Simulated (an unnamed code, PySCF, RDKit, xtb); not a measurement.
# Isomers of InN2H5O, a sample narrowed down, part 2 of 2

Which of a sample of isomers of InN2H5O is the most stable in the gas at 298.15 K, and what are its properties? The sample is small against all isomers, and the most stable one of this formula need not be in it. One structure proposed beforehand is put among the starts (marked given), to see whether the search confirms or beats it.

xtb, the unnamed code and PySCF; isolated molecules. The steps go on from the part before.

## 11. c394c at CCSD(T)/def2-SVP

The input, input.yaml:

```yaml
basis:
  gaussian: {orbitals: def2-SVP}
crystal:
  periodic: [false, false, false]
  atoms:
    - symbol: In
      position_ang: [-2.581230, 1.263841, 2.143017]
    - symbol: N
      position_ang: [-0.012647, 0.044400, 1.549486]
    - symbol: N
      position_ang: [-0.967229, 0.102846, 2.570666]
    - symbol: O
      position_ang: [-2.131780, 1.901550, 0.306607]
    - symbol: H
      position_ang: [0.127273, -0.910633, 1.216222]
    - symbol: H
      position_ang: [0.894620, 0.396549, 1.858681]
    - symbol: H
      position_ang: [-0.759281, -0.431823, 3.410601]
    - symbol: H
      position_ang: [-3.961454, 1.623864, 3.065378]
    - symbol: H
      position_ang: [-1.273430, 1.473127, 0.149777]
correlation: {method: ccsd_t, frozen_orbitals: {O: 1, "N": 1, In: 4, H: 0}}
```

Launch:

```sh
$ dft run input.yaml --threads 2 --pin off --max-ram 5220MiB --events-out events.jsonl --progress --plain --runs-dir runs
```

Standard output (excerpt; [...] marks lines left out):

```text
Warning: RAYON_NUM_THREADS=2 ignored (pool sized by the plan → 2); use --threads N
Functional definition: HF
  name "HF"
[...]
1015 factors; integrals over basis functions are off by at most 1.2e-3 eV
[...]
mean field -10222.75558195 eV, -375.6793384040 hartree, gradient 1.3e-6 eV, S^2 0.000000; 0 other end points of the search recorded, 0 dependent functions left out
7 core orbitals not correlated: weight in the atoms' cores, before any rotation towards them, 1.000 or more for the frozen orbitals, at most 0.000 for the correlated occupied ones
reference -10222.75558195 eV, -375.6793384040 hartree; 17, 17 occupied and 69, 69 virtual orbitals, 1015 factors
second order -17.10482270 eV of doubles, -0.00000000 eV of singles
cycle   1  -17.35604260 eV  change   -2.5e-1 eV  update   1.1e-1
[...]
cycle  10  -17.96353044 eV  change   -1.9e-5 eV  update   2.3e-5
perturbative correction -0.49353600 eV, -0.0181371134 hartree
Total energy: -10241.21264839 eV, -376.3576230851 hartree
```

Wall time 5.1 s (2 threads of Intel Xeon 6975P-C (Granite Rapids), shared host).

## 12. The ranking

Energies in kcal/mol from c068a; G adds the thermal terms to the CCSD(T)/def2-SVP + MP2/def2-TZVPP - MP2/def2-SVP energy. The columns left of the relaxed level are at the tight-binding geometries.

```tsv
label	SMILES	spin	GFN2-xTB	HF/STO-3G	r2SCAN-D4/def2-SVP	PBE0-D4/def2-SVP	HF/def2-SVP	MP2/def2-SVP	CCSD(T)/def2-SVP + MP2/def2-TZVPP - MP2/def2-SVP	G	share at equilibrium	T1
c068a	[NH2][In]([NH2])[OH]	singlet	0.0	0.0	0.0	0.0	0.0	0.0	0.0	0.0	100.0 %	0.015
c394c	N[NH][InH][OH]	singlet	21.1	37.9	42.0	32.4	36.6	39.4	43.3	44.3	< 0.1 %	0.015
```

Lowest found: c068a, `[NH2][In]([NH2])[OH]`, a singlet of point group C1. Bond lengths: In1–N2 2.036 Å, In1–N3 2.028 Å, In1–O4 2.004 Å, N2–H5 1.017 Å, N2–H6 1.017 Å, N3–H7 1.016 Å, N3–H8 1.017 Å, O4–H9 0.963 Å. Angles: N2–In1–N3 126.1°, N2–In1–O4 119.0°, N3–In1–O4 113.9°, In1–N2–H5 115.5°, In1–N2–H6 115.4°, In1–N3–H7 116.7°, In1–N3–H8 114.2°, In1–O4–H9 112.7°, H5–N2–H6 107.9°, H7–N3–H8 108.4°.

```xyz
9

In   -0.1262    0.1450    0.1081
N     0.9333    0.2545   -1.6271
N     0.2685   -1.0820    1.6736
O    -1.4790    1.5665    0.5128
H     1.4058   -0.6017   -1.9071
H     0.4183    0.6050   -2.4312
H     0.5438   -2.0344    1.4496
H    -0.4697   -1.1169    2.3723
H    -1.4947    2.2641   -0.1510
```

## 13. Density, orbitals and dipole (PBE0/def2-TZVPD)

The input, input.yaml:

```yaml
crystal:
  periodic: [false, false, false]
  atoms:
    - {symbol: In, position_ang: [-0.126193, 0.144960, 0.108136]}
    - {symbol: "N", position_ang: [0.933259, 0.254454, -1.627147]}
    - {symbol: "N", position_ang: [0.268494, -1.082032, 1.673581]}
    - {symbol: O, position_ang: [-1.479026, 1.566482, 0.512752]}
    - {symbol: H, position_ang: [1.405809, -0.601655, -1.907052]}
    - {symbol: H, position_ang: [0.418262, 0.604998, -2.431152]}
    - {symbol: H, position_ang: [0.543819, -2.034447, 1.449557]}
    - {symbol: H, position_ang: [-0.469699, -1.116854, 2.372326]}
    - {symbol: H, position_ang: [-1.494725, 2.264094, -0.151000]}
basis:
  gaussian: {orbitals: def2-TZVPD}
hamiltonian: {xc: {name: PBE0}}
output: {forces: true, orbitals: {seedname: orbitals}}
```

Launch:

```sh
$ dft run input.yaml --threads 2 --pin off --max-ram 5220MiB --events-out events.jsonl --progress --plain --runs-dir runs
```

Standard output (excerpt; [...] marks lines left out):

```text
Warning: RAYON_NUM_THREADS=2 ignored (pool sized by the plan → 2); use --threads N
[... 2 set-up lines as earlier in the session ...]
[...]
1310 factors; their error is unknown
[...]
mean field -10279.82376546 eV, -377.7765554657 hartree, gradient 2.9e-5 eV, S^2 0.000000; 0 other end points of the search recorded, 0 dependent functions left out
[...]
reference -10279.82381532 eV, -377.7765572982 hartree; 24, 24 occupied and 191, 191 virtual orbitals, 1310 factors
Total energy: -10279.82381532 eV, -377.7765572982 hartree
Atom 0 at    -0.126193     0.144960     0.108136 Å, force    -0.017089     0.002221     0.031003 eV/Å
Atom 1 at     0.933259     0.254454    -1.627147 Å, force    -0.091041    -0.110343    -0.089184 eV/Å
Atom 2 at     0.268494    -1.082032     1.673581 Å, force    -0.133451    -0.090121    -0.015155 eV/Å
Atom 3 at    -1.479026     1.566482     0.512752 Å, force     0.185785    -0.041478    -0.172812 eV/Å
Atom 4 at     1.405809    -0.601655    -1.907052 Å, force    -0.135514     0.202182     0.062861 eV/Å
Atom 5 at     0.418262     0.604998    -2.431152 Å, force     0.122378    -0.084301     0.204299 eV/Å
Atom 6 at     0.543819    -2.034447     1.449557 Å, force    -0.080683     0.239559     0.042813 eV/Å
Atom 7 at    -0.469699    -1.116854     2.372326 Å, force     0.172543    -0.004110    -0.177484 eV/Å
Atom 8 at    -1.494725     2.264094    -0.151000 Å, force    -0.022927    -0.113611     0.113659 eV/Å
Dipole moment:     0.009333    -0.371597    -0.402668 e Å
```

Run time: 3.9 s. Hardware: 2 threads of Intel Xeon 6975P-C (Granite Rapids), shared host; peak memory 0.55 GiB.

## 14. Frequencies after a tight-binding relaxation (GFN2-xTB)

The input, start.xyz:

```xyz
9
c068a
In    -0.126193     0.144960     0.108136
N      0.933259     0.254454    -1.627147
N      0.268494    -1.082032     1.673581
O     -1.479026     1.566482     0.512752
H      1.405809    -0.601655    -1.907052
H      0.418262     0.604998    -2.431152
H      0.543819    -2.034447     1.449557
H     -0.469699    -1.116854     2.372326
H     -1.494725     2.264094    -0.151000
```

Launch:

```sh
$ xtb start.xyz --gfn 2 --ohess tight
```

Standard output (excerpt; [...] marks lines left out):

```text
* xtb version 6.7.1
[...]
          :  # basis functions                  27          :
[...]
          :  # electrons                        24          :
[...]
          :  Hamiltonian                  GFN2-xTB          :
[...]
          :  net charge                          0          :
          :  unpaired electrons                  0          :
[...]
   *** convergence criteria satisfied after 12 iterations ***
[...]
   *** GEOMETRY OPTIMIZATION CONVERGED AFTER 17 ITERATIONS ***
[...]
   *** convergence criteria satisfied after 3 iterations ***
[...]
         ::                     SUMMARY                     ::
         :::::::::::::::::::::::::::::::::::::::::::::::::::::
         :: total energy             -13.649418586854 Eh    ::
         :: gradient norm              0.000394710183 Eh/a0 ::
         :: HOMO-LUMO gap              2.943034338054 eV    ::
         ::.................................................::
         :: SCC energy               -13.748808372810 Eh    ::
         :: -> isotropic ES            0.069033153715 Eh    ::
         :: -> anisotropic ES         -0.001066205993 Eh    ::
         :: -> anisotropic XC          0.006730838670 Eh    ::
         :: -> dispersion             -0.003660171687 Eh    ::
         :: repulsion energy           0.099389785956 Eh    ::
         :: add. restraining           0.000000000000 Eh    ::
         :: total charge              -0.000000000000 e     ::
         :::::::::::::::::::::::::::::::::::::::::::::::::::::
[...]
        12        2.0000           -0.3978208             -10.8253 (HOMO)
        13                         -0.2896663              -7.8822 (LUMO)
[...]
molecular dipole:
                 x           y           z       tot (Debye)
 q only:        0.151      -0.615      -0.578
   full:       -0.179      -0.913      -0.845       3.196
molecular quadrupole (traceless):
[...]
          | TOTAL ENERGY              -13.649418586853 Eh   |
          | TOTAL ENTHALPY            -13.582102665627 Eh   |
          | TOTAL FREE ENERGY         -13.624033839060 Eh   |
          | GRADIENT NORM               0.000394670267 Eh/α |
[...]
```

## 15. Electronic excitations (TD-PBE0/def2-SVPD)

An in-house driver calls PySCF's response routines at TD-PBE0/def2-SVPD; it has no typed input.

Standard output:

```text
coarse grid: 35872 points
cycle   1  E = -376.5612571073  dE = -2.052e+01  |g| = 2.084e+00  |ddm| = 1.445e+01
cycle   2  E = -376.1386076339  dE =  4.226e-01  |g| = 2.752e+00  |ddm| = 1.006e+01
cycle   3  E = -377.5150963953  dE = -1.376e+00  |g| = 4.485e-01  |ddm| = 3.166e+00
cycle   4  E = -377.5174675567  dE = -2.371e-03  |g| = 4.405e-01  |ddm| = 7.376e-01
cycle   5  E = -377.5570361866  dE = -3.957e-02  |g| = 2.329e-02  |ddm| = 4.094e-01
cycle   6  E = -377.5571665703  dE = -1.304e-04  |g| = 8.078e-03  |ddm| = 3.846e-02
cycle   7  E = -377.5571738671  dE = -7.297e-06  |g| = 6.084e-03  |ddm| = 1.518e-02
cycle   8  E = -377.5571827335  dE = -8.866e-06  |g| = 4.283e-04  |ddm| = 6.631e-03
final grid: 74096 points
cycle   9  E = -377.5572188247  dE =  7.113e-08  |g| = 8.980e-04  |ddm| = 2.217e-03
cycle  10  E = -377.5572183188  dE =  5.059e-07  |g| = 1.802e-03  |ddm| = 2.258e-03
cycle  11  E = -377.5572189972  dE = -6.784e-07  |g| = 3.528e-05  |ddm| = 1.493e-03
cycle  12  E = -377.5572189975  dE = -2.509e-10  |g| = 1.513e-05  |ddm| = 5.833e-05
converged SCF energy = -377.5572189975

Static polarisability (au): isotropic 57.550, principal 46.813 59.018 66.818

Singlet excitations
state   eV       nm        f      main configurations
  1   4.6692    265.5   0.04416   H->L 0.95
  2   5.0493    245.5   0.03220   H-1->L 0.92
  3   5.7483    215.7   0.08088   H-2->L 0.92
  4   6.0715    204.2   0.02939   H->L+1 0.83
  5   6.2787    197.5   0.08020   H-3->L 0.66, H-1->L+1 0.17
  6   6.5789    188.5   0.01743   H->L+2 0.71, H-1->L+1 0.18
  7   6.5908    188.1   0.03949   H-1->L+1 0.51, H->L+2 0.24, H-3->L 0.11
  8   6.8786    180.2   0.05251   H->L+3 0.77, H-1->L+2 0.09

Triplet excitations (Tamm-Dancoff, eV): 3.9963 4.4393 5.2263
```

The roots found:

```tsv
excited state	energy (eV)	strength
1	4.669	0.0442
2	5.049	0.0322
3	5.748	0.0809
4	6.072	0.0294
5	6.279	0.0802
6	6.579	0.0174
7	6.591	0.0395
8	6.879	0.0525
```

## 16. The cation at the same geometry (PBE0/def2-TZVPD)

Edit input.yaml of step 13 so:

```diff
@@ -4,3 +4,3 @@
     - {symbol: In, position_ang: [-0.126193, 0.144960, 0.108136]}
-    - {symbol: "N", position_ang: [0.933259, 0.254454, -1.627147]}
+    - {symbol: N, position_ang: [0.933259, 0.254454, -1.627147]}
     - {symbol: "N", position_ang: [0.268494, -1.082032, 1.673581]}
@@ -13,4 +13,9 @@
 basis:
-  gaussian: {orbitals: def2-TZVPD}
-hamiltonian: {xc: {name: PBE0}}
-output: {forces: true, orbitals: {seedname: orbitals}}
+  gaussian:
+    orbitals: def2-TZVPD
+total_charge: 1
+magnetization:
+  spin_polarized: true
+  initial_magnetization: 1
+hamiltonian:
+  xc: pbe0
```

Launch:

```sh
$ dft run input.yaml --threads 2 --pin off --max-ram 5220MiB --events-out events.jsonl --progress --plain --runs-dir runs
```

Standard output:

```text
Warning: RAYON_NUM_THREADS=2 ignored (pool sized by the plan → 2); use --threads N
[... 2 set-up lines as earlier in the session ...]
  parameter a = 0.25
  parameter kappa = 0.804
  parameter beta = 0.06672455060314922
  exchange = (1 - a)*pbe_x(kappa = kappa, mu = beta*pi^2/3) + a*exact_x
  correlation = pbe_c(beta = beta)
1310 factors; their error is unknown
mean field evaluation 1: about -10246.3781 eV, gradient 8.3e1 eV
mean field evaluation 2: about -10155.4478 eV, gradient 1.4e2 eV
mean field evaluation 4: about -10267.8190 eV, gradient 2.4e1 eV
mean field evaluation 8: about -10270.7149 eV, gradient 3.6e-1 eV
mean field evaluation 16: about -10270.7552 eV, gradient 1.8e-2 eV
mean field evaluation 32: about -10270.4731 eV, gradient 8.4e-1 eV
mean field -10270.75523749 eV, -377.4432932099 hartree, gradient 3.7e-5 eV, S^2 0.792965; 2 other end points of the search recorded, 0 dependent functions left out
reference -10270.75528307 eV, -377.4432948847 hartree; 24, 23 occupied and 191, 192 virtual orbitals, 1310 factors
Total energy: -10270.75528307 eV, -377.4432948847 hartree
```

Run time: 7.8 s. Hardware: 2 threads of Intel Xeon 6975P-C (Granite Rapids), shared host; peak memory 0.7 GiB.

Difference from the parent: 9.07 eV.

## 17. The anion at the same geometry (PBE0/def2-TZVPD)

Edit input.yaml of step 16 so:

```diff
@@ -4,3 +4,3 @@
     - {symbol: In, position_ang: [-0.126193, 0.144960, 0.108136]}
-    - {symbol: N, position_ang: [0.933259, 0.254454, -1.627147]}
+    - {symbol: "N", position_ang: [0.933259, 0.254454, -1.627147]}
     - {symbol: "N", position_ang: [0.268494, -1.082032, 1.673581]}
@@ -13,9 +13,6 @@
 basis:
-  gaussian:
-    orbitals: def2-TZVPD
-total_charge: 1
-magnetization:
-  spin_polarized: true
-  initial_magnetization: 1
-hamiltonian:
-  xc: pbe0
+  gaussian: {orbitals: def2-TZVPD}
+total_charge: -1
+magnetization: {spin_polarized: true, initial_magnetization: 1}
+hamiltonian: {xc: pbe0}
+scf: {lower_state_search: "off"}
```

Launch:

```sh
$ dft run input.yaml --threads 2 --pin off --max-ram 5220MiB --events-out events.jsonl --progress --plain --runs-dir runs
```

Standard output (excerpt; [...] marks lines left out):

```text
Warning: RAYON_NUM_THREADS=2 ignored (pool sized by the plan → 2); use --threads N
[... 2 set-up lines as earlier in the session ...]
[...]
1310 factors; their error is unknown
[...]
mean field -10279.94960450 eV, -377.7811799654 hartree, gradient 6.1e-6 eV, S^2 0.751392; 0 other end points of the search recorded, 0 dependent functions left out
reference -10279.94964552 eV, -377.7811814726 hartree; 25, 24 occupied and 190, 191 virtual orbitals, 1310 factors
Total energy: -10279.94964552 eV, -377.7811814726 hartree
Checks for a lower state left out: stability, starts, cluster_reference, orbital_swaps, neighbouring_geometries, increment
```

It took 4.2 s on 2 threads of Intel Xeon 6975P-C (Granite Rapids), shared host; peak memory 0.64 GiB.

Parent less the species with the added electron: 0.13 eV.

## 18. The triplet at the same geometry (PBE0/def2-TZVPD)

Edit input.yaml of step 17 so:

```diff
@@ -1 +1,4 @@
+basis:
+  gaussian:
+    orbitals: def2-TZVPD
 crystal:
@@ -12,7 +15,7 @@
     - {symbol: H, position_ang: [-1.494725, 2.264094, -0.151000]}
-basis:
-  gaussian: {orbitals: def2-TZVPD}
-total_charge: -1
-magnetization: {spin_polarized: true, initial_magnetization: 1}
-hamiltonian: {xc: pbe0}
-scf: {lower_state_search: "off"}
+total_charge: 0
+magnetization:
+  spin_polarized: true
+  initial_magnetization: 2
+hamiltonian:
+  xc: {name: PBE0}
```

Launch:

```sh
$ dft run input.yaml --threads 2 --pin off --max-ram 5220MiB --events-out events.jsonl --progress --plain --runs-dir runs
```

Standard output (excerpt; [...] marks lines left out):

```text
Warning: RAYON_NUM_THREADS=2 ignored (pool sized by the plan → 2); use --threads N
[... 7 set-up lines as earlier in the session ...]
1310 factors; their error is unknown
mean field evaluation 1: about -10261.0397 eV, gradient 6.3e1 eV
mean field evaluation 2: about -10191.0060 eV, gradient 1.3e2 eV
mean field evaluation 4: about -10274.9846 eV, gradient 1.2e1 eV
mean field evaluation 8: about -10275.8004 eV, gradient 3.6e-1 eV
mean field evaluation 16: about -10275.8441 eV, gradient 3.3e-3 eV
mean field evaluation 32: about -10275.8441 eV, gradient 1.9e-5 eV
mean field -10275.84411048 eV, -377.6303058429 hartree, gradient 1.9e-5 eV, S^2 2.014404; 4 other end points of the search recorded, 0 dependent functions left out
reference -10275.84417725 eV, -377.6303082967 hartree; 25, 23 occupied and 190, 192 virtual orbitals, 1310 factors
Total energy: -10275.84417725 eV, -377.6303082967 hartree
```

It took 10 s on 2 threads of Intel Xeon 6975P-C (Granite Rapids), shared host; peak memory 0.7 GiB.

It lies 3.98 eV above the singlet.

## 19. Results

What follows sums up all 2 parts.

```
                                                   quantity                                                                    value
                                     lowest structure found                                        [NH2][In]([NH2])[OH], singlet, C1
                                              next finalist                       N[NH][InH][OH], singlet, 44.3 kcal/mol higher in G
                  share at equilibrium, among the finalists                                                                  100.0 %
                                                     funnel  27 starts, 20 minima at GFN2-xTB, 7 screening runs, 3 relaxed, 2 ranked
harmonic wavenumbers, lowest and highest (PBE0-D4/def2-SVP)                                                        115 and 3904 cm⁻¹
                        rotational constants, same geometry                                             0.1673, 0.1476, 0.07903 cm⁻¹
                            dipole moment (PBE0/def2-TZVPD)                                                                   2.63 D
                              HOMO energy (PBE0/def2-TZVPD)                                                                 -7.16 eV
                              LUMO energy (PBE0/def2-TZVPD)                                                                 -1.42 eV
                            HOMO–LUMO gap (PBE0/def2-TZVPD)                                                                  5.74 eV
                      lowest excitation (TD-PBE0/def2-SVPD)                                                      4.67 eV (f = 0.044)
               strongest of the states computed, same level                                                      5.75 eV (f = 0.081)
        lowest triplet excitation, same level, Tamm-Dancoff                                                                  4.00 eV
                                 vertical ionisation energy                                                                  9.07 eV
                                 vertical electron affinity                                                                  0.13 eV
                              vertical triplet less singlet                                                                 +3.98 eV
```

In words: The search ends on `[NH2][In]([NH2])[OH]`. The margin of 44.3 kcal/mol over the next finalist is beyond the usual error of the last level; it says nothing of structures that weren't ranked. GFN2-xTB, HF/STO-3G, r2SCAN-D4/def2-SVP, PBE0-D4/def2-SVP, HF/def2-SVP and MP2/def2-SVP already put its bonding pattern lowest among the structures in one piece. Spin-orbit coupling, which matters for elements this heavy, is left out. The structure proposed beforehand is the winner. The search is not exhaustive (a finite list of starts, one conformer a finalist), so a lower isomer can't be ruled out. Only 8 drawn patterns were tried, so whole families of isomers are missing, and the result ranks this sample alone. The lowest isomer need not be the one that is made and kept in a bottle, which depends on barriers.
